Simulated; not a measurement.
**C2H2BF (SMILES C#CBF) at B2PLYP/6-311+G(d,p)**

What is the energy change on altering one bond length of C2H2BF at B2PLYP/6-311+G**? 

The results are computed with an electronic-structure code.

68 further runs of the same task are left out: 68 set aside as unsound or not needed. Runs told in other sessions of the task aren't counted.

## (1) The system as given

The species is C2H2BF (6 atoms), meant as a singlet with charge 0. As SMILES, `C#CBF`. Geometry: relaxed at PBE0-D4/def2-TZVP.

Bond lengths: C1–C2 1.206 Å, C2–B3 1.520 Å, B3–F4 1.320 Å, C1–H5 1.066 Å, B3–H6 1.195 Å. Angles: C1–C2–B3 177.2°, C2–B3–F4 119.6°, C2–C1–H5 179.5°, C2–B3–H6 122.2°, F4–B3–H6 118.2°.

## (2) A single-point energy at B2PLYP/6-311+G(d,p)

File run.yaml:

```yaml
crystal:
  periodic: [false, false, false]
  atoms:
    - symbol: C
      position_ang: [-0.021100, 0.988400, -1.258500]
    - symbol: C
      position_ang: [0.000900, 0.222400, -0.327200]
    - symbol: B
      position_ang: [0.026000, -0.684600, 0.891800]
    - symbol: F
      position_ang: [0.064900, -1.994400, 0.729000]
    - symbol: H
      position_ang: [-0.040400, 1.658500, -2.087600]
    - symbol: H
      position_ang: [0.011700, -0.254300, 2.006400]
basis:
  gaussian: {orbitals: 6-311+G_st__st_.json}
magnetization: {spin_polarized: false}
hamiltonian: {xc: {name: B2PLYP}}
correlation: {frozen_orbitals: {B: 1, C: 1, F: 1, H: 0}}
accuracy: high
output: {orbitals: {seedname: orbitals}}
```

The basis set 6-311+G** is read from a file made from the Basis Set Exchange's data (not shown).

On the command line:

```
$ dft run run.yaml --threads 1 --pin off --max-ram 2610MiB --events-out events.jsonl --progress --plain --runs-dir runs
```

Log:

```text
Warning: RAYON_NUM_THREADS=1 ignored (pool sized by the plan → 1); use --threads N
Functional definition: B2PLYP
  name "B2PLYP"
  parameter a = 0.53
  parameter c = 0.27
  exchange = (1 - a)*b88_x + a*exact_x
  correlation = (1 - c)*lyp_c + c*(mp2_os + mp2_ss)
1770 factors; integrals over basis functions are off by at most 3.4e-9 eV
mean field evaluation 1: about -5487.5512 eV, gradient 4.1e1 eV
mean field evaluation 2: about -5487.5565 eV, gradient 4.1e1 eV
mean field evaluation 4: about -5491.0850 eV, gradient 5.1e0 eV
mean field evaluation 8: about -5491.1350 eV, gradient 1.4e-1 eV
mean field evaluation 16: about -5491.1351 eV, gradient 1.7e-5 eV
mean field -5491.13505372 eV, -201.7954911990 hartree, gradient 3.4e-8 eV, S^2 0.000000; 0 other end points of the search recorded, 0 dependent functions left out
4 core orbitals not correlated: weight in the atoms' cores, before any rotation towards them, 1.000 or more for the frozen orbitals, at most 0.000 for the correlated occupied ones
reference -5491.13508103 eV, -201.7954922029 hartree; 10, 10 occupied and 86, 86 virtual orbitals, 1770 factors
second order -18.52593020 eV of doubles, -0.00000000 eV of singles
Total energy: -5496.13708219 eV, -201.9793123548 hartree
```

Run time: 8.1 s. Hardware: 1 thread of Arm Neoverse V1, shared host; peak memory 0.25 GiB.

## (3) The distorted shape

File input.yaml:

```yaml
crystal:
  periodic: [false, false, false]
  atoms:
    - {symbol: C, position_ang: [-0.026934, 1.184851, -1.234082]}
    - {symbol: C, position_ang: [-0.004934, 0.418851, -0.302782]}
    - {symbol: B, position_ang: [0.020166, -0.488149, 0.916218]}
    - {symbol: F, position_ang: [0.064900, -1.994400, 0.729000]}
    - {symbol: H, position_ang: [-0.046234, 1.854951, -2.063182]}
    - {symbol: H, position_ang: [0.005866, -0.057849, 2.030818]}
basis:
  gaussian: {orbitals: 6-311+G_st__st_.json}
hamiltonian: {xc: {name: B2PLYP}}
correlation: {frozen_orbitals: {B: 1, C: 1, F: 1, H: 0}}
accuracy: high
output: {orbitals: {seedname: orbitals}}
```

The basis set 6-311+G** is read from a file made from the Basis Set Exchange's data (not shown).

On the command line:

```
$ dft run input.yaml --threads 1 --pin off --max-ram 2610MiB --events-out events.jsonl --progress --plain --runs-dir runs
```

Log, shortened:

```text
Warning: RAYON_NUM_THREADS=1 ignored (pool sized by the plan → 1); use --threads N
Functional definition: B2PLYP
  name "B2PLYP"
[...]
1769 factors; integrals over basis functions are off by at most 3.5e-9 eV
[...]
mean field -5490.56079267 eV, -201.7743874950 hartree, gradient 2.1e-8 eV, S^2 0.000000; 0 other end points of the search recorded, 0 dependent functions left out
4 core orbitals not correlated: weight in the atoms' cores, before any rotation towards them, 1.000 or more for the frozen orbitals, at most 0.000 for the correlated occupied ones
reference -5490.56082046 eV, -201.7743885161 hartree; 10, 10 occupied and 86, 86 virtual orbitals, 1769 factors
second order -18.82199801 eV of doubles, -0.00000000 eV of singles
Total energy: -5495.64275992 eV, -201.9611463466 hartree
```

Run time: 8.4 s. Hardware: 1 thread of Arm Neoverse V1, shared host; peak memory 0.25 GiB.

## (4) What came out

At B2PLYP/6-311+G**, 4 core orbitals frozen:

| quantity | value |
| --- | --- |
| first shape: total energy | -201.97931 Eh |
| first shape: HOMO energy (SCF part's orbitals) | -9.68 eV |
| first shape: LUMO energy (SCF part's orbitals) | -0.61 eV |
| first shape: HOMO–LUMO gap (SCF part's orbitals) | 9.07 eV |
| distorted shape: total energy | -201.96115 Eh |
| distorted shape: HOMO energy (SCF part's orbitals) | -9.97 eV |
| distorted shape: LUMO energy (SCF part's orbitals) | -1.15 eV |
| distorted shape: HOMO–LUMO gap (SCF part's orbitals) | 8.82 eV |
| energy change with the B3–F4 bond stretched from 1.320 to 1.519 Å | 0.494 eV |

With the B3–F4 bond stretched from 1.320 to 1.519 Å the energy rises by 0.49 eV (47.7 kJ/mol). The first shape isn't relaxed at this level, so the change isn't measured from a minimum.
